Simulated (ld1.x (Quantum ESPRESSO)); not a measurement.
# Pseudopotential generation for Ga: PAW, PBEsol

Aim: build the potential from the settings below, then test how well it stands in for the atom: other configurations, scattering, ghost states and the plane-wave cutoff that it needs.

Method: ld1.x (Quantum ESPRESSO) 7.5, PBEsol, scalar-relativistic.

### 1 The atom and the settings

Typed settings, in words:

- element: gallium (Ga, Z = 31)
- type: PAW
- frozen core: [Ne]
- valence charge: 21
- reference configuration: 3s2 3p6 3d10 4s1.5 4p1.5
- partial waves: 3s (bound): rcut 0.85, rcutus 1.15 bohr; 4s (bound): rcut 0.85, rcutus 1.15 bohr; 3p (bound): rcut 0.95, rcutus 1.05 bohr; 4p (bound): rcut 0.95, rcutus 1.05 bohr; 3d (bound): rcut 0.70, rcutus 0.85 bohr; 3d channel at -0.45 Ry: rcut 0.70, rcutus 0.85 bohr
- local potential: all-electron potential smoothed inside 0.75 bohr (lloc = -1)
- core correction: Bessel-smoothed model core inside 0.70 bohr
- augmentation charge: BESSEL, radius 0.70 bohr

The nodes and maxima of the atom's own shells, from an earlier all-electron run, set the scale for the radii.

All-electron outer shells of the reference configuration (PBEsol, scalar-relativistic, ld1.x):

| shell | level (eV) | outermost node (bohr) | outermost maximum (bohr) |
| --- | --- | --- | --- |
| 2s | -1262.17 | 0.07 | 0.18 |
| 2p | -1099.19 | – | 0.15 |
| 3s | -148.78 | 0.27 | 0.56 |
| 3p | -99.68 | 0.24 | 0.56 |
| 3d | -20.13 | – | 0.53 |
| 4s | -9.53 | 0.81 | 1.87 |
| 4p | -2.98 | 0.87 | 2.50 |

### 2 The generation run

Ga.in

```
 &input
   title='Ga', zed=31., rel=1, dft='PBESOL', iswitch=3,
   config='[Ar] 3d10 4s1.5 4p1.5',
   nld=3, rlderiv=1.25, eminld=-13.0, emaxld=5.0, deld=0.04
 /
 &inputp
   pseudotype=3, lpaw=.true., tm=.true., lloc=-1, rcloc=0.75,
   nlcc=.true., new_core_ps=.true., rcore=0.70,
   which_augfun='BESSEL', rmatch_augfun=0.70,
   file_pseudopw='Ga.UPF', file_wfcaegen='ae.wfc', file_wfcncgen='nc.wfc', file_beta='beta', file_chi='chi', file_wfcusgen='us.wfc'
 /
6
3S  1  0   2.00   0.00  0.85  1.15  0.0
4S  2  0   1.50   0.00  0.85  1.15  0.0
3P  2  1   6.00   0.00  0.95  1.05  0.0
4P  3  1   1.50   0.00  0.95  1.05  0.0
3D  3  2  10.00   0.00  0.70  0.85  0.0
3D  3  2   0.00  -0.45  0.70  0.85  0.0
 &test
   configts(1)='3s2 3p6 3d10 4s1.5 4p1.5'
 /
```

Launch:

```bash
$ ld1.x < Ga.in > Ga.out
```

The output, Ga.out (without the banner and most projector matrices):

```text
     Program LD1 v.7.5
     --------------------------- All-electron run ----------------------------

     Ga
     scalar relativistic calculation

     atomic number is 31.00
     dft =PBESOL   lsd =0 sic =0 latt =0  beta=0.20 tr2=1.0E-14
     Exchange-correlation= PBESOL
                           (   1   4  10   8   0   0   0)
     mesh =1205 r(mesh) = 101.09016 a.u. xmin = -7.00 dx = 0.01250
     1 Ry =  13.60569312 eV, c = 137.03599908

     n l     nl                  e(Ry)          e(Ha)          e(eV)
     1 0     1S 1( 2.00)      -751.3130      -375.6565    -10222.1344
     2 0     2S 1( 2.00)       -92.7676       -46.3838     -1262.1681
     2 1     2P 1( 6.00)       -80.7889       -40.3944     -1099.1890
     3 0     3S 1( 2.00)       -10.9348        -5.4674      -148.7753
     3 1     3P 1( 6.00)        -7.3263        -3.6631       -99.6794
     3 2     3D 1(10.00)        -1.4797        -0.7398       -20.1321
     4 0     4S 1( 1.50)        -0.7007        -0.3504        -9.5339
     4 1     4P 1( 1.50)        -0.2190        -0.1095        -2.9800

     final scf error:  6.5E-15 reached in  29 iterations

     Etot =   -3884.681981 Ry,   -1942.340990 Ha,  -52853.790909 eV

     Ekin =    3950.324784 Ry,    1975.162392 Ha,   53746.906740 eV
     Encl =   -9362.958032 Ry,   -4681.479016 Ha, -127389.533713 eV
     Eh   =    1675.815589 Ry,     837.907794 Ha,   22800.632634 eV
     Exc  =    -147.864321 Ry,     -73.932160 Ha,   -2011.796571 eV

     normalization and overlap integrals

     s(1S/1S) =  1.000000  <r> =   0.0486  <r2> =    0.0032  r(max) =   0.0319
     s(2S/2S) =  1.000000  <r> =   0.2180  <r2> =    0.0561  r(max) =   0.1833
     s(2P/2P) =  1.000000  <r> =   0.1908  <r2> =    0.0446  r(max) =   0.1464
     s(3S/3S) =  1.000000  <r> =   0.6524  <r2> =    0.4916  r(max) =   0.5647
     s(3P/3P) =  1.000000  <r> =   0.6795  <r2> =    0.5449  r(max) =   0.5647
     s(3D/3D) =  1.000000  <r> =   0.8087  <r2> =    0.8574  r(max) =   0.5305
     s(4S/4S) =  1.000000  <r> =   2.3152  <r2> =    6.2290  r(max) =   1.8748
     s(4P/4P) =  1.000000  <r> =   3.2835  <r2> =   12.9511  r(max) =   2.4993

     ------------------------ End of All-electron run ------------------------

     --------------------- Generating PAW atomic setup --------------------

      Generating local potential from pseudized AE potential:
      Matching radius rcloc =   0.7500

      Local pseudo, rcloc= 0.753 Estimated cut-off energy=    43.51 Ry

      Computing core charge for nlcc:

       r > 0.71 : true rho core
      Core charge pseudized with two Bessel functions
      Integrated core pseudo-charge :   0.22
      Wfc-us  3S rcutus= 1.151  Estimated cut-off energy=    41.46 Ry
      Wfc-us  4S rcutus= 1.151  Estimated cut-off energy=    85.42 Ry
      Wfc-us  3P rcutus= 1.042  Estimated cut-off energy=    76.77 Ry
      Wfc-us  4P rcutus= 1.042  Estimated cut-off energy=   140.26 Ry
      Wfc-us  3D rcutus= 0.853  Estimated cut-off energy=   157.18 Ry
      Wfc-us  3D rcutus= 0.853  Estimated cut-off energy=   161.80 Ry

     Required augmentation: BESSEL   radius:    0.700000
     Suggested rho cutoff for augmentation: 198.54 Ry

     Estimated PAW energy = -614.918326 Ryd

     The PAW screened D coefficients
    14.60647    10.50043     0.00000     0.00000     0.00000     0.00000
    10.50043     5.57530     0.00000     0.00000     0.00000     0.00000
     0.00000     0.00000     0.17328     0.99506     0.00000     0.00000
     0.00000     0.00000     0.99506     0.24302     0.00000     0.00000
     0.00000     0.00000     0.00000     0.00000    -2.79828    -1.75639
     0.00000     0.00000     0.00000     0.00000    -1.75639    -1.09786

     The PAW descreened D coefficients (US)
     8.80547    -0.79814     0.00000     0.00000     0.00000     0.00000
    -0.79814    -1.94736     0.00000     0.00000     0.00000     0.00000
     0.00000     0.00000     8.00286    -0.39949     0.00000     0.00000
     0.00000     0.00000    -0.39949    -0.76164     0.00000     0.00000
     0.00000     0.00000     0.00000     0.00000     5.91496     4.01242
     0.00000     0.00000     0.00000     0.00000     4.01242     2.71913

     ------------------- End of pseudopotential generation -------------------

     [... the all-electron block is printed once more ...]


     Computing logarithmic derivative in   1.24892
     Computing logarithmic derivative in   1.24892
     Computing the partial wave expansion
     R is outside the sphere for l=    0 j= 0.00
     R is outside the sphere for l=    0 j= 0.00
     R is outside the sphere for l=    1 j= 0.00
     R is outside the sphere for l=    1 j= 0.00
     R is outside the sphere for l=    2 j= 0.00
     R is outside the sphere for l=    2 j= 0.00

     ---------------------- Testing the pseudopotential ----------------------

     Ga
     scalar relativistic calculation

     atomic number is 31.00   valence charge is 21.00
     dft = SLA  PW   PSX  PSC   lsd =0 sic =0 latt =0  beta=0.20 tr2=1.0E-14
     mesh =1205 r(mesh) = 101.09016 xmin = -7.00 dx = 0.01250

     n l     nl             e AE (Ry)        e PS (Ry)    De AE-PS (Ry)
     1 0     3S   1( 2.00)      -10.93479      -10.93471       -0.00007
     2 1     3P   1( 6.00)       -7.32630       -7.32624       -0.00006
     3 2     3D   1(10.00)       -1.47968       -1.47965       -0.00003
     2 0     4S   1( 1.50)       -0.70073       -0.70072       -0.00001
     3 1     4P   1( 1.50)       -0.21903       -0.21902       -0.00001

     eps = 7.3E-15  iter =  5

     Etot =   -3884.681981 Ry,   -1942.340990 Ha,  -52853.790909 eV
     Etotps =  -614.918498 Ry,    -307.459249 Ha,   -8366.392378 eV

     Ekin =     571.962261 Ry,     285.981130 Ha,    7781.942997 eV
     Encl =   -1489.109291 Ry,    -744.554646 Ha,  -20260.364040 eV
     Ehrt =     450.093052 Ry,     225.046526 Ha,    6123.827940 eV
     Ecxc =    -147.864519 Ry,     -73.932260 Ha,   -2011.799274 eV
     (Ecc =      -0.288726 Ry,      -0.144363 Ha,      -3.928319 eV)

     ---------------------- End of pseudopotential test ----------------------
```

Wall time 2.2 s (1 thread of Neoverse-V1, shared host). This counts the later configuration tests of the new file too.

All-electron and pseudo partial waves u(r) = r·R(r), from the program's wave files:

```tsv
r (bohr)	3s AE	3s PS	4s AE	4s PS
0.057	0.0909	0.2399	0.0233	0.1808
0.115	-0.6276	0.4755	-0.1674	0.3522
0.172	-0.7015	0.6907	-0.1811	0.4970
0.230	-0.3254	0.8859	-0.0725	0.6111
0.288	0.1948	1.0510	0.0713	0.6855
0.345	0.6644	1.1796	0.1942	0.7174
0.402	1.0187	1.2724	0.2771	0.7092
0.460	1.2475	1.3292	0.3161	0.6638
0.518	1.3602	1.3491	0.3149	0.5877
0.575	1.3833	1.3353	0.2829	0.4908
0.632	1.3456	1.2926	0.2291	0.3805
0.690	1.2669	1.2245	0.1595	0.2625
0.747	1.1666	1.1392	0.0828	0.1478
0.805	1.0539	1.0398	0.0011	0.0374
0.862	0.9411	0.9357	-0.0793	-0.0618
0.920	0.8296	0.8288	-0.1587	-0.1524
0.977	0.7266	0.7273	-0.2329	-0.2314
1.035	0.6306	0.6311	-0.3031	-0.3032
1.092	0.5454	0.5455	-0.3665	-0.3666
1.150	0.4682	0.4682	-0.4250	-0.4250
1.208	0.4003	0.4003	-0.4773	-0.4773
1.265	0.3420	0.3420	-0.5227	-0.5227
1.322	0.2913	0.2913	-0.5625	-0.5625
1.380	0.2468	0.2468	-0.5973	-0.5973
1.438	0.2086	0.2086	-0.6270	-0.6270
1.495	0.1765	0.1765	-0.6514	-0.6514
```

### 3 Configuration tests

Ga.test.in

```
 &input
   title='Ga', zed=31., rel=1, dft='PBESOL', iswitch=2,
   config='[Ar] 3d10 4s1.5 4p1.5'
 /
 &test
   file_pseudo='Ga.UPF', nconf=8,
   configts(1)='3s2 3p6 3d10 4s1.5 4p1.5',
   configts(2)='3s2 3p6 3d10 4s2 4p1',
   configts(3)='3s2 3p6 3d10 4s2 4p0',
   configts(4)='3s2 3p6 3d10 4s1 4p0',
   configts(5)='3s2 3p6 3d9 4s2 4p1',
   configts(6)='3s2 3p5 3d10 4s2 4p1',
   configts(7)='3s2 3p6 3d9 4s0 4p0',
   configts(8)='3s2 3p6 3d10 4s0 4p3'
 /
```

Launch:

```bash
$ ld1.x < Ga.test.in > Ga.test.out
```

Ga.test.out, the pseudopotential blocks:

```text
     ---------------------- Testing the pseudopotential ----------------------

     Ga
     scalar relativistic calculation

     atomic number is 31.00   valence charge is 21.00
     dft =SLA  PW   PSX  PSC   lsd =0 sic =0 latt =0  beta=0.20 tr2=1.0E-14
     mesh =1205 r(mesh) = 101.09016 xmin = -7.00 dx = 0.01250

     n l     nl             e AE (Ry)        e PS (Ry)    De AE-PS (Ry)
     1 0     3S   1( 2.00)      -10.93479      -10.93471       -0.00007
     2 1     3P   1( 6.00)       -7.32630       -7.32624       -0.00006
     3 2     3D   1(10.00)       -1.47968       -1.47965       -0.00003
     2 0     4S   1( 1.50)       -0.70073       -0.70072       -0.00001
     3 1     4P   1( 1.50)       -0.21903       -0.21902       -0.00001

     eps = 7.3E-15  iter =  4

     Etot =   -3884.681981 Ry,   -1942.340990 Ha,  -52853.790909 eV
     Etotps =  -614.918498 Ry,    -307.459249 Ha,   -8366.392381 eV

     Ekin =     571.962261 Ry,     285.981130 Ha,    7781.942995 eV
     Encl =   -1489.109292 Ry,    -744.554646 Ha,  -20260.364047 eV
     Ehrt =     450.093052 Ry,     225.046526 Ha,    6123.827947 eV
     Ecxc =    -147.864519 Ry,     -73.932260 Ha,   -2011.799275 eV
     (Ecc =      -0.288726 Ry,      -0.144363 Ha,      -3.928319 eV)

     ---------------------- End of pseudopotential test ----------------------

     ---------------------- Testing the pseudopotential ----------------------

     Ga
     [...]
     n l     nl             e AE (Ry)        e PS (Ry)    De AE-PS (Ry)
     1 0     3S   1( 2.00)      -10.86143      -10.86136       -0.00007
     2 1     3P   1( 6.00)       -7.25298       -7.25292       -0.00006
     3 2     3D   1(10.00)       -1.40837       -1.40833       -0.00004
     2 0     4S   1( 2.00)       -0.65871       -0.65870       -0.00001
     3 1     4P   1( 1.00)       -0.18894       -0.18893       -0.00001

     eps = 9.2E-15  iter = 24

     Etot =   -3884.919876 Ry,   -1942.459938 Ha,  -52857.027641 eV
     Etotps =  -615.156416 Ry,    -307.578208 Ha,   -8369.629419 eV
     dEtot_ae =      -0.237895 Ry
     dEtot_ps =      -0.237918 Ry,   Delta E=       0.000023 Ry

     [...]
     ---------------------- End of pseudopotential test ----------------------

     ---------------------- Testing the pseudopotential ----------------------

     Ga
     [...]
     n l     nl             e AE (Ry)        e PS (Ry)    De AE-PS (Ry)
     1 0     3S   1( 2.00)      -11.47214      -11.47208       -0.00005
     2 1     3P   1( 6.00)       -7.86396       -7.86392       -0.00005
     3 2     3D   1(10.00)       -2.01811       -2.01806       -0.00005
     2 0     4S   1( 2.00)       -1.20258       -1.20255       -0.00002
     3 1     4P   1( 0.00)       -0.66527       -0.66523       -0.00004

     eps = 6.4E-15  iter = 10

     Etot =   -3884.502444 Ry,   -1942.251222 Ha,  -52851.348190 eV
     Etotps =  -614.738956 Ry,    -307.369478 Ha,   -8363.949583 eV
     dEtot_ae =       0.179537 Ry
     dEtot_ps =       0.179542 Ry,   Delta E=      -0.000006 Ry

     [...]
     ---------------------- End of pseudopotential test ----------------------

     ---------------------- Testing the pseudopotential ----------------------

     Ga
     [...]
     n l     nl             e AE (Ry)        e PS (Ry)    De AE-PS (Ry)
     1 0     3S   1( 2.00)      -12.35760      -12.35762        0.00002
     2 1     3P   1( 6.00)       -8.74945       -8.74949        0.00004
     3 2     3D   1(10.00)       -2.89489       -2.89486       -0.00002
     2 0     4S   1( 1.00)       -1.91329       -1.91329       -0.00001
     3 1     4P   1( 0.00)       -1.29739       -1.29735       -0.00004

     eps = 7.6E-15  iter =  8

     Etot =   -3882.949002 Ry,   -1941.474501 Ha,  -52830.212540 eV
     Etotps =  -613.185358 Ry,    -306.592679 Ha,   -8342.811805 eV
     dEtot_ae =       1.732978 Ry
     dEtot_ps =       1.733140 Ry,   Delta E=      -0.000162 Ry

     [...]
     ---------------------- End of pseudopotential test ----------------------

     ---------------------- Testing the pseudopotential ----------------------

     Ga
     [...]
     n l     nl             e AE (Ry)        e PS (Ry)    De AE-PS (Ry)
     1 0     3S   1( 2.00)      -12.23713      -12.23645       -0.00068
     2 1     3P   1( 6.00)       -8.61307       -8.61231       -0.00075
     3 2     3D   1( 9.00)       -2.71454       -2.71392       -0.00062
     2 0     4S   1( 2.00)       -1.42266       -1.42259       -0.00006
     3 1     4P   1( 1.00)       -0.81786       -0.81782       -0.00004

     eps = 7.6E-15  iter = 14

     Etot =   -3882.883194 Ry,   -1941.441597 Ha,  -52829.317173 eV
     Etotps =  -613.119804 Ry,    -306.559902 Ha,   -8341.919899 eV
     dEtot_ae =       1.798786 Ry
     dEtot_ps =       1.798694 Ry,   Delta E=       0.000092 Ry

     [...]
     ---------------------- End of pseudopotential test ----------------------

     ---------------------- Testing the pseudopotential ----------------------

     Ga
     [...]
     n l     nl             e AE (Ry)        e PS (Ry)    De AE-PS (Ry)
     1 0     3S   1( 2.00)      -12.30369      -12.30349       -0.00020
     2 1     3P   1( 5.00)       -8.67971       -8.67973        0.00002
     3 2     3D   1(10.00)       -2.76497       -2.76433       -0.00063
     2 0     4S   1( 2.00)       -1.42900       -1.42895       -0.00005
     3 1     4P   1( 1.00)       -0.82043       -0.82045        0.00002

     eps = 2.9E-15  iter = 21

     Etot =   -3876.979403 Ry,   -1938.489702 Ha,  -52748.992004 eV
     Etotps =  -607.212864 Ry,    -303.606432 Ha,   -8261.551888 eV
     dEtot_ae =       7.702577 Ry
     dEtot_ps =       7.705634 Ry,   Delta E=      -0.003057 Ry

     [...]
     ---------------------- End of pseudopotential test ----------------------

     ---------------------- Testing the pseudopotential ----------------------

     Ga
     [...]
     n l     nl             e AE (Ry)        e PS (Ry)    De AE-PS (Ry)
     1 0     3S   1( 2.00)      -15.11740      -15.11667       -0.00073
     2 1     3P   1( 6.00)      -11.49012      -11.48936       -0.00076
     3 2     3D   1( 9.00)       -5.56227       -5.56137       -0.00090
     2 0     4S   1( 0.00)       -3.71857       -3.71846       -0.00011
     3 1     4P   1( 0.00)       -2.92276       -2.92284        0.00008

     eps = 9.4E-15  iter = 11

     Etot =   -3875.969108 Ry,   -1937.984554 Ha,  -52735.246241 eV
     Etotps =  -606.205180 Ry,    -303.102590 Ha,   -8247.841648 eV
     dEtot_ae =       8.712872 Ry
     dEtot_ps =       8.713318 Ry,   Delta E=      -0.000446 Ry

     [...]
     ---------------------- End of pseudopotential test ----------------------

     ---------------------- Testing the pseudopotential ----------------------

     Ga
     [...]
     n l     nl             e AE (Ry)        e PS (Ry)    De AE-PS (Ry)
     1 0     3S   1( 2.00)      -11.13328      -11.13315       -0.00013
     2 1     3P   1( 6.00)       -7.52454       -7.52445       -0.00009
     3 2     3D   1(10.00)       -1.67167       -1.67163       -0.00004
     2 0     4S   1( 0.00)       -0.80807       -0.80806       -0.00002
     3 1     4P   1( 3.00)       -0.29572       -0.29571       -0.00001

     eps = 7.4E-15  iter = 12

     Etot =   -3883.935722 Ry,   -1941.967861 Ha,  -52843.637543 eV
     Etotps =  -614.172176 Ry,    -307.086088 Ha,   -8356.238152 eV
     dEtot_ae =       0.746259 Ry
     dEtot_ps =       0.746322 Ry,   Delta E=      -0.000063 Ry

     [...]
     ---------------------- End of pseudopotential test ----------------------
```

Excitation and ionisation energies from 3s2 3p6 3d10 4s1.5 4p1.5, with the error of the potential.

| valence configuration | charge | ΔE all-electron (eV) | error AE − PS (meV) |
| --- | --- | --- | --- |
| 3s2 3p6 3d10 4s2 4p1 | 0 | -3.237 | +0.3 |
| 3s2 3p6 3d10 4s2 4p0 | +1 | 2.443 | -0.1 |
| 3s2 3p6 3d10 4s1 4p0 | +2 | 23.578 | -2.2 |
| 3s2 3p6 3d9 4s2 4p1 | +1 | 24.474 | +1.3 |
| 3s2 3p5 3d10 4s2 4p1 | +1 | 104.799 | -42 |
| 3s2 3p6 3d9 4s0 4p0 | +4 | 118.545 | -6.1 |
| 3s2 3p6 3d10 4s0 4p3 | 0 | 10.153 | -0.9 |

### 4 Does it scatter like the atom?

Taken from the files of the generation run. The phase is arctan(r·u′/u) with u = r·R, unwrapped, with energies in Ry. A pole is an energy at which the radial function vanishes at the test radius. The pseudo phase is shifted by a multiple of π to meet the all-electron one at the reference energy. Levels narrower than the energy grid can be missing from the poles. Left out: p, where the overlap operator is not positive , so their phases aren't trusted. The last column is the largest difference on the grid between −1 and +1 Ry.

| channel | radius (bohr) | reference (Ry) | poles AE | poles PS | window around the reference with phases within 0.05 rad (Ry) | largest difference near zero (rad) |
| --- | --- | --- | --- | --- | --- | --- |
| s | 1.25 | -0.70 | -10.13 | -10.13 | the whole range | 0.000 |
| d | 1.25 | -1.48 | 0.02 | 0.02 | the whole range | 0.000 |

Phases (rad) along the scan:

```tsv
E (Ry)	d AE	d PS	s AE	s PS
-13.00	1.345	1.345	1.123	1.123
-12.04	1.335	1.335	0.736	0.736
-11.08	1.324	1.324	-1.165	-1.165
-10.12	1.311	1.311	-1.573	-1.573
-9.16	1.295	1.295	-1.678	-1.678
-8.20	1.276	1.276	-1.732	-1.732
-7.24	1.251	1.251	-1.769	-1.769
-6.28	1.218	1.218	-1.801	-1.801
-5.32	1.169	1.169	-1.831	-1.831
-4.36	1.088	1.088	-1.862	-1.862
-3.40	0.918	0.918	-1.898	-1.898
-2.44	0.368	0.368	-1.939	-1.939
-1.48	-0.973	-0.973	-1.991	-1.991
-0.52	-1.462	-1.462	-2.058	-2.058
0.44	-1.628	-1.629	-2.150	-2.150
1.40	-1.720	-1.721	-2.284	-2.284
2.36	-1.790	-1.790	-2.488	-2.488
3.32	-1.854	-1.855	-2.804	-2.804
4.28	-1.925	-1.925	-3.236	-3.238
```

### 5 Cutoff and ghost test in a Bessel basis

This step uses the generator's waves and projectors in a separate script. Basis: spherical Bessel functions vanishing at 20 bohr, q² up to the cutoff; potential fixed at the reference.

No cutoffs are read. The overlap operator is not positive in p (lowest eigenvalue -0.290), so the test is not defined there. The ghost test is not conclusive.

### 6 What came out

| quantity | value |
| --- | --- |
| cutoffs | not determined |
| bound ghosts | not determined |
| largest test error (AE − PS) | -42 meV, for 3s2 3p5 3d10 4s2 4p1 |
| largest phase difference near zero energy, channels read | 0.000 rad |
| lowest eigenvalue of the overlap (Bessel basis) | -0.290 (p) |

**Reading.** The overlap operator is not positive definite in p, so a plane-wave run would break down once the basis is large enough. The worst unpolarised test, 3s2 3p5 3d10 4s2 4p1, is off by 42 meV on 104.8 eV; by total energies transferability rates as fair. That test lies far up in energy; among those under 40 eV, nearer to bonding, the largest error is 2.2 meV. No cutoffs are read. Ghosts could not be judged. Near zero energy the phases of the channels with partial waves that could be evaluated agree within 0.001 rad. These are tests on the free atom; a crystal test is still owed.
